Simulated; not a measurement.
**CH₄BFTeZn: an energy map over bond length Te3–B4 and dihedral Zn2–Te3–B4–F5**

Aim: map the energy of CH₄BFTeZn, SMILES [CH3][Zn][Te]BF over two coordinates, and find its wells, ridges and stiffness.

Program: an electronic-structure code. Level of theory: RKS PBE0-D4/def2-SVP. These are calculated values, not measurements.

### 1 The starting structure

9 atoms, charge 0, spin multiplicity 1.

Atoms are counted from 1 here; the program's logs count them from 0.

Bond lengths: C1–Zn2 1.946 Å, C1–H6 1.109 Å, C1–H7 1.109 Å, C1–H8 1.109 Å, Zn2–Te3 2.527 Å, Te3–B4 2.159 Å, B4–F5 1.344 Å, B4–H9 1.217 Å. Angles: Zn2–C1–H6 110.7°, Zn2–C1–H7 110.6°, Zn2–C1–H8 110.4°, H6–C1–H7 108.4°, H6–C1–H8 108.4°, H7–C1–H8 108.3°, C1–Zn2–Te3 179.6°, Zn2–Te3–B4 86.2°, Te3–B4–F5 121.1°, Te3–B4–H9 120.9°, F5–B4–H9 118.0°.

As a file:

```xyz
9
charge 0, multiplicity 1
C    -0.7551   -1.3440   -1.5471
Zn    0.4149   -0.7518   -0.1098
Te    1.9448    0.0235    1.7466
B     0.7234    1.8030    1.8171
F    -0.3295    1.9541    0.9962
H    -0.3489   -2.2551   -2.0320
H    -1.7666   -1.5767   -1.1558
H    -0.8530   -0.5523   -2.3176
H     0.9699    2.6994    2.6023
```

This geometry comes from a loose relaxation at PBE in a small basis, which is not shown.

### 2 Relaxing the molecule

The input, input.yaml:

```yaml
crystal:
  periodic: [false, false, false]
  atoms:
    - { symbol: C, position_ang: [-0.755128, -1.343988, -1.547097] }
    - { symbol: Zn, position_ang: [0.414889, -0.751842, -0.109785] }
    - { symbol: Te, position_ang: [1.9448, 0.023524, 1.746633] }
    - { symbol: B, position_ang: [0.72342, 1.802955, 1.817079] }
    - { symbol: F, position_ang: [-0.329509, 1.954147, 0.996185] }
    - { symbol: H, position_ang: [-0.348867, -2.255091, -2.031991] }
    - { symbol: H, position_ang: [-1.766565, -1.576746, -1.155791] }
    - { symbol: H, position_ang: [-0.852954, -0.552341, -2.317563] }
    - { symbol: H, position_ang: [0.969915, 2.699391, 2.60232] }
basis:
  gaussian: { orbitals: def2-SVP }
hamiltonian:
  xc: pbe0
  dispersion: d4
output:
  forces: true
relax:
  f_tol: 0.003
  max_steps: 120
```

The run is started by

```sh
> dft run input.yaml --threads 1 --pin off --max-ram 2560MiB --backend cpu --events-out ev --progress --plain --runs-dir out
```

What it wrote:

```text
Warning: RAYON_NUM_THREADS=1 ignored (pool sized by the plan → 1); use --threads N
The last accepted step is kept in <dir> (removed where the run ends without a failure and the disk answers)
Engine: dft, aarch64-unknown-linux-gnu
Functional definition: PBE0
  parameter a = 0.25
  parameter kappa = 0.804
  parameter beta = 0.06672455060314922
  exchange = (1 - a)*pbe_x(kappa = kappa, mu = beta*pi^2/3) + a*exact_x
  correlation = pbe_c(beta = beta)
1368 factors; integrals over basis functions are off by at most 3.1e-4 eV
mean field evaluation 1: about -60182.4412 eV, gradient 5.6e1 eV
mean field evaluation 2: about -60175.5394 eV, gradient 7.7e1 eV
mean field evaluation 4: about -60189.1985 eV, gradient 3.4e0 eV
mean field evaluation 8: about -60189.3273 eV, gradient 2.2e-1 eV
mean field evaluation 16: about -60189.3274 eV, gradient 5.7e-5 eV
mean field -60189.32741473 eV, -2211.9169846999 hartree, gradient 5.7e-5 eV, S^2 0.000000; 0 other end points of the search recorded, 0 dependent functions left out
the calculation of the forces begins
reference -60189.32744744 eV, -2211.9169859019 hartree; 39, 39 occupied and 80, 80 virtual orbitals, 1368 factors
relax step   1: F+E_penalty+E_count = -60189.49833786 eV  Δ(F+E_penalty+E_count) = +0.000e0 eV  max|allowed force component| = 3.990e-1 eV/Å  Δτ_max = 0.0000 Å  (28 SCF iters, accepted)
these checks for a lower state are left out or cut short: starts, cluster_reference, orbital_swaps, neighbouring_geometries, increment
1368 factors; integrals over basis functions are off by at most 3.0e-4 eV
mean field -60189.33449553 eV, -2211.9172449144 hartree, gradient 1.1e-5 eV, S^2 0.000000; 0 other end points of the search recorded, 0 dependent functions left out
the calculation of the forces begins
reference -60189.33452819 eV, -2211.9172461146 hartree; 39, 39 occupied and 80, 80 virtual orbitals, 1368 factors
relax step   2: F+E_penalty+E_count = -60189.50603643 eV  Δ(F+E_penalty+E_count) = -7.699e-3 eV  max|allowed force component| = 1.658e-1 eV/Å  Δτ_max = 0.0249 Å  (32 SCF iters, accepted)
these checks for a lower state are left out or cut short: starts, cluster_reference, orbital_swaps, neighbouring_geometries, increment
1368 factors; integrals over basis functions are off by at most 3.0e-4 eV
mean field -60189.33521124 eV, -2211.9172712165 hartree, gradient 1.1e-5 eV, S^2 0.000000; 0 other end points of the search recorded, 0 dependent functions left out
the calculation of the forces begins
reference -60189.33524392 eV, -2211.9172724172 hartree; 39, 39 occupied and 80, 80 virtual orbitals, 1368 factors
relax step   3: F+E_penalty+E_count = -60189.50667456 eV  Δ(F+E_penalty+E_count) = -6.381e-4 eV  max|allowed force component| = 1.804e-1 eV/Å  Δτ_max = 0.0276 Å  (32 SCF iters, accepted)
these checks for a lower state are left out or cut short: starts, cluster_reference, orbital_swaps, neighbouring_geometries, increment
1368 factors; integrals over basis functions are off by at most 3.0e-4 eV
mean field evaluation 32: about -60189.2252 eV, gradient 1.6e0 eV
mean field -60189.33539607 eV, -2211.9172780086 hartree, gradient 1.1e-5 eV, S^2 0.000000; 0 other end points of the search recorded, 0 dependent functions left out
the calculation of the forces begins
reference -60189.33542874 eV, -2211.9172792094 hartree; 39, 39 occupied and 80, 80 virtual orbitals, 1368 factors
relax step   4: F+E_penalty+E_count = -60189.50679046 eV  Δ(F+E_penalty+E_count) = -1.159e-4 eV  max|allowed force component| = 1.782e-1 eV/Å  Δτ_max = 0.0179 Å  (32 SCF iters, accepted)
these checks for a lower state are left out or cut short: starts, cluster_reference, orbital_swaps, neighbouring_geometries, increment
1368 factors; integrals over basis functions are off by at most 3.0e-4 eV
mean field -60189.33664828 eV, -2211.9173240265 hartree, gradient 1.1e-5 eV, S^2 0.000000; 0 other end points of the search recorded, 0 dependent functions left out
the calculation of the forces begins
reference -60189.33668096 eV, -2211.9173252276 hartree; 39, 39 occupied and 80, 80 virtual orbitals, 1368 factors
relax step   5: F+E_penalty+E_count = -60189.50800781 eV  Δ(F+E_penalty+E_count) = -1.217e-3 eV  max|allowed force component| = 2.325e-2 eV/Å  Δτ_max = 0.0105 Å  (33 SCF iters, accepted)
these checks for a lower state are left out or cut short: starts, cluster_reference, orbital_swaps, neighbouring_geometries, increment
1368 factors; integrals over basis functions are off by at most 3.0e-4 eV
mean field -60189.33674099 eV, -2211.9173274337 hartree, gradient 1.6e-5 eV, S^2 0.000000; 0 other end points of the search recorded, 0 dependent functions left out
the calculation of the forces begins
reference -60189.33677368 eV, -2211.9173286350 hartree; 39, 39 occupied and 80, 80 virtual orbitals, 1368 factors
relax step   6: F+E_penalty+E_count = -60189.50807066 eV  Δ(F+E_penalty+E_count) = -6.284e-5 eV  max|allowed force component| = 1.436e-2 eV/Å  Δτ_max = 0.0029 Å  (25 SCF iters, accepted)
these checks for a lower state are left out or cut short: starts, cluster_reference, orbital_swaps, neighbouring_geometries, increment
1368 factors; integrals over basis functions are off by at most 3.0e-4 eV
mean field -60189.33689279 eV, -2211.9173330122 hartree, gradient 1.4e-5 eV, S^2 0.000000; 0 other end points of the search recorded, 0 dependent functions left out
the calculation of the forces begins
reference -60189.33692549 eV, -2211.9173342140 hartree; 39, 39 occupied and 80, 80 virtual orbitals, 1368 factors
relax step   7: F+E_penalty+E_count = -60189.50812332 eV  Δ(F+E_penalty+E_count) = -5.266e-5 eV  max|allowed force component| = 2.050e-3 eV/Å  Δτ_max = 0.0080 Å  (25 SCF iters, accepted)
these checks for a lower state are left out or cut short: starts, cluster_reference, orbital_swaps, neighbouring_geometries, increment
1368 factors; integrals over basis functions are off by at most 3.0e-4 eV
mean field -60189.33700120 eV, -2211.9173369962 hartree, gradient 2.4e-5 eV, S^2 0.000000; 0 other end points of the search recorded, 0 dependent functions left out
the calculation of the forces begins
reference -60189.33703392 eV, -2211.9173381986 hartree; 39, 39 occupied and 80, 80 virtual orbitals, 1368 factors
relax step   8: F+E_penalty+E_count = -60189.50814052 eV  Δ(F+E_penalty+E_count) = -1.720e-5 eV  max|allowed force component| = 5.461e-3 eV/Å  Δτ_max = 0.0069 Å  (24 SCF iters, accepted)
these checks for a lower state are left out or cut short: starts, cluster_reference, orbital_swaps, neighbouring_geometries, increment
1368 factors; integrals over basis functions are off by at most 2.9e-4 eV
mean field evaluation 64: about -60189.2309 eV, gradient 7.7e-1 eV
mean field -60189.33469291 eV, -2211.9172521682 hartree, gradient 1.2e-5 eV, S^2 0.000000; 0 other end points of the search recorded, 0 dependent functions left out
the calculation of the forces begins
reference -60189.33472564 eV, -2211.9172533707 hartree; 39, 39 occupied and 80, 80 virtual orbitals, 1368 factors
relax step   9: F+E_penalty+E_count = -60189.50576460 eV  Δ(F+E_penalty+E_count) = +2.376e-3 eV  max|allowed force component| = 2.368e-1 eV/Å  Δτ_max = 0.0078 Å  (33 SCF iters, rejected (line search))
these checks for a lower state are left out or cut short: starts, cluster_reference, orbital_swaps, neighbouring_geometries, increment
1368 factors; integrals over basis functions are off by at most 3.0e-4 eV
mean field -60189.33705607 eV, -2211.9173390128 hartree, gradient 1.2e-5 eV, S^2 0.000000; 0 other end points of the search recorded, 0 dependent functions left out
the calculation of the forces begins
reference -60189.33708880 eV, -2211.9173402154 hartree; 39, 39 occupied and 80, 80 virtual orbitals, 1368 factors
relax step  10: F+E_penalty+E_count = -60189.50815337 eV  Δ(F+E_penalty+E_count) = -1.285e-5 eV  max|allowed force component| = 1.875e-3 eV/Å  Δτ_max = 0.0039 Å  (25 SCF iters, accepted)
these checks for a lower state are left out or cut short: starts, cluster_reference, orbital_swaps, neighbouring_geometries, increment
1368 factors; integrals over basis functions are off by at most 3.0e-4 eV
mean field -60189.33713192 eV, -2211.9173418001 hartree, gradient 1.3e-5 eV, S^2 0.000000; 0 other end points of the search recorded, 0 dependent functions left out
the calculation of the forces begins
reference -60189.33716466 eV, -2211.9173430033 hartree; 39, 39 occupied and 80, 80 virtual orbitals, 1368 factors
relax step  11: F+E_penalty+E_count = -60189.50812866 eV  Δ(F+E_penalty+E_count) = +2.472e-5 eV  max|allowed force component| = 1.684e-2 eV/Å  Δτ_max = 0.0085 Å  (25 SCF iters, rejected (line search))
these checks for a lower state are left out or cut short: starts, cluster_reference, orbital_swaps, neighbouring_geometries, increment
1368 factors; integrals over basis functions are off by at most 3.0e-4 eV
mean field -60189.33710815 eV, -2211.9173409265 hartree, gradient 1.1e-5 eV, S^2 0.000000; 0 other end points of the search recorded, 0 dependent functions left out
the calculation of the forces begins
reference -60189.33714088 eV, -2211.9173421294 hartree; 39, 39 occupied and 80, 80 virtual orbitals, 1368 factors
relax step  12: F+E_penalty+E_count = -60189.50815066 eV  Δ(F+E_penalty+E_count) = +2.711e-6 eV  max|allowed force component| = 9.237e-3 eV/Å  Δτ_max = 0.0043 Å  (25 SCF iters, rejected (line search))
these checks for a lower state are left out or cut short: starts, cluster_reference, orbital_swaps, neighbouring_geometries, increment
1368 factors; integrals over basis functions are off by at most 3.0e-4 eV
mean field -60189.33708533 eV, -2211.9173400879 hartree, gradient 2.4e-5 eV, S^2 0.000000; 0 other end points of the search recorded, 0 dependent functions left out
the calculation of the forces begins
reference -60189.33711806 eV, -2211.9173412907 hartree; 39, 39 occupied and 80, 80 virtual orbitals, 1368 factors
relax step  13: F+E_penalty+E_count = -60189.50815686 eV  Δ(F+E_penalty+E_count) = -3.486e-6 eV  max|allowed force component| = 3.579e-4 eV/Å  Δτ_max = 0.0021 Å  (23 SCF iters, accepted)
these checks for a lower state are left out or cut short: starts, cluster_reference, orbital_swaps, neighbouring_geometries, increment
1368 factors; integrals over basis functions are off by at most 3.0e-4 eV
mean field evaluation 96: about -60189.3370 eV, gradient 1.9e-1 eV
mean field -60189.33715758 eV, -2211.9173427430 hartree, gradient 1.4e-5 eV, S^2 0.000000; 0 other end points of the search recorded, 0 dependent functions left out
the calculation of the forces begins
reference -60189.33719032 eV, -2211.9173439461 hartree; 39, 39 occupied and 80, 80 virtual orbitals, 1368 factors
relax step  14: F+E_penalty+E_count = -60189.50816088 eV  Δ(F+E_penalty+E_count) = -4.025e-6 eV  max|allowed force component| = 2.198e-3 eV/Å  Δτ_max = 0.0055 Å  (24 SCF iters, accepted)
1368 factors; integrals over basis functions are off by at most 3.0e-4 eV
mean field -60189.33715758 eV, -2211.9173427430 hartree, gradient 1.4e-5 eV, S^2 0.000000; 1 other end points of the search recorded, 0 dependent functions left out
the calculation of the forces begins
reference -60189.33719032 eV, -2211.9173439461 hartree; 39, 39 occupied and 80, 80 virtual orbitals, 1368 factors
Total energy: -60189.50819362 eV, -2211.9236282017 hartree
Atom 0 at    -0.754933    -1.349854    -1.550291 Å, force     0.000110    -0.000920    -0.000164 eV/Å
Atom 1 at     0.410892    -0.740125    -0.119263 Å, force    -0.000544    -0.000353    -0.000862 eV/Å
Atom 2 at     1.928721     0.033302     1.729547 Å, force     0.001031    -0.000923     0.000156 eV/Å
Atom 3 at     0.726543     1.809738     1.826122 Å, force    -0.002198     0.001294    -0.001181 eV/Å
Atom 4 at    -0.313885     1.971822     1.010525 Å, force     0.001546    -0.000287     0.001325 eV/Å
Atom 5 at    -0.353317    -2.260089    -2.022588 Å, force    -0.000305     0.000971     0.000680 eV/Å
Atom 6 at    -1.760619    -1.578485    -1.164344 Å, force     0.000206     0.000163    -0.000052 eV/Å
Atom 7 at    -0.854244    -0.575465    -2.326906 Å, force     0.000292     0.000024     0.000100 eV/Å
Atom 8 at     0.970844     2.689164     2.617188 Å, force    -0.000138     0.000032    -0.000003 eV/Å
Dipole moment:    -0.088102    -0.182269    -0.197255 e Å
```

Run time: 4.3 min. Hardware: 1 thread of Arm Neoverse N1, shared host; peak memory 0.33 GiB.

Relaxation path: (the energy doesn't fall at every step)

```
step  energy from step 1 (eV)  largest force component (eV/Å)
   1                   0.0000                          0.3990
   2                  -0.0077                          0.1658
   3                  -0.0083                          0.1804
   4                  -0.0085                          0.1782
   5                  -0.0097                          0.0232
   6                  -0.0097                          0.0144
   7                  -0.0098                          0.0021
   8                  -0.0098                          0.0055
   9                  -0.0074                          0.2368
  10                  -0.0098                          0.0019
  11                  -0.0098                          0.0168
  12                  -0.0098                          0.0092
  13                  -0.0098                          0.0004
  14                  -0.0098                          0.0022
```

Close pairs (by a distance rule), those that changed most:

```csv
bond,before (Å),after (Å),change (Å)
Zn2–Te3,2.527,2.514,-0.013
Te3–B4,2.159,2.147,-0.012
B4–F5,1.344,1.332,-0.012
B4–H9,1.217,1.208,-0.009
C1–H7,1.109,1.101,-0.008
C1–H6,1.109,1.101,-0.008
C1–H8,1.109,1.101,-0.008
C1–Zn2,1.946,1.944,-0.002
```

### 3 Plan of the scan

The axes are (1) bond length Te3–B4: 11 values from 1.847 to 3.006 Å; (2) dihedral Zn2–Te3–B4–F5: 12 values from −180 to 150 °, periodic.

Nothing else is relaxed (all other coordinates rigid). Energies count from the relaxed molecule at the same level. Points are written as (first, second).

Of the runs on the grid, 2 are shown in the steps below; the others differ only in the two coordinates.

[end of part 1 of 2]
